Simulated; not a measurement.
SrB3Pt:

```
CELL_PARAMETERS angstrom
4.54056 0.00000 0.00000
0.00000 4.54056 0.00000
0.00000 0.00000 4.54056
ATOMIC_POSITIONS crystal
Sr 0.00000 0.00000 0.00000
B 0.50000 0.00000 0.00000
B 0.00000 0.50000 0.00000
B 0.00000 0.00000 0.50000
Pt 0.50000 0.50000 0.50000
```

The cell was built by a generator and needn't be a form met in nature.

- Program: an electronic-structure code
- Task: relaxation of cell and atoms
- Functional: PBE
- Potentials or basis: built-in PAW
- Cutoff: 420 eV (not typed: the program's choice for these potentials)
- k mesh: 5 × 5 × 5
- Occupations: fermi-dirac, width 0.05 eV
- Spin: no spin polarisation
- Hubbard terms: Pt d U = 4 eV

At the start: volume 18.72 Å³/atom.

Task: Where does the relaxation end?

Result: It ends after 8 steps and the volume is 21.92 Å³/atom (+17.1 %); space group Pm-3m (No. 221, to 0.05 Å).

The path:
| step | energy change (eV) | largest force (eV/Å) | volume (Å³) |
| --- | --- | --- | --- |
| 1 | 0.0000 | 0.0000 | 93.61 |
| 2 | -0.0353 | 0.0000 | 96.87 |
| 3 | -0.0949 | 0.0000 | 111.56 |
| 4 | -0.0983 | 0.0000 | 108.60 |
| 5 | -0.0983 | 0.0000 | 109.09 |
| 6 | -0.1057 | 0.0000 | 109.09 |
| 7 | -0.1057 | 0.0000 | 109.59 |
| 8 | -0.1058 | 0.0000 | 109.59 |

Final structure:
```cif
data_structure
_symmetry_space_group_name_H-M 'P 1'
_symmetry_Int_Tables_number 1
_cell_length_a 4.7855
_cell_length_b 4.7855
_cell_length_c 4.7855
_cell_angle_alpha 90.000
_cell_angle_beta 90.000
_cell_angle_gamma 90.000
_cell_volume 109.59
loop_
_atom_site_label
_atom_site_type_symbol
_atom_site_fract_x
_atom_site_fract_y
_atom_site_fract_z
_atom_site_occupancy
Sr1 Sr 0.00000 0.00000 0.00000 1
B1 B 0.50000 0.00000 0.00000 1
B2 B 0.00000 0.50000 0.00000 1
B3 B 0.00000 0.00000 0.50000 1
Pt1 Pt 0.50000 0.50000 0.50000 1
```

Caveat: the volume moved by over 15 %; the plane-wave basis is chosen anew once the cell has moved, so the energies of steps on either side of that aren't comparable; U without spin polarisation on a metal has little footing; the U is typed as a test and isn't derived for this compound.

Cost: the PBE+U cell relaxation behind this (5 atoms in its input) needed 4.2 s on 2 threads of AMD EPYC 9R45 (Zen 5), with a peak memory of 0.44 GiB. Launch command: `dft run input.yaml --threads 2 --pin off --max-ram 5632MiB --backend cpu --events-out ev --progress --plain --runs-dir out`. The host was shared, and the program was a development build.
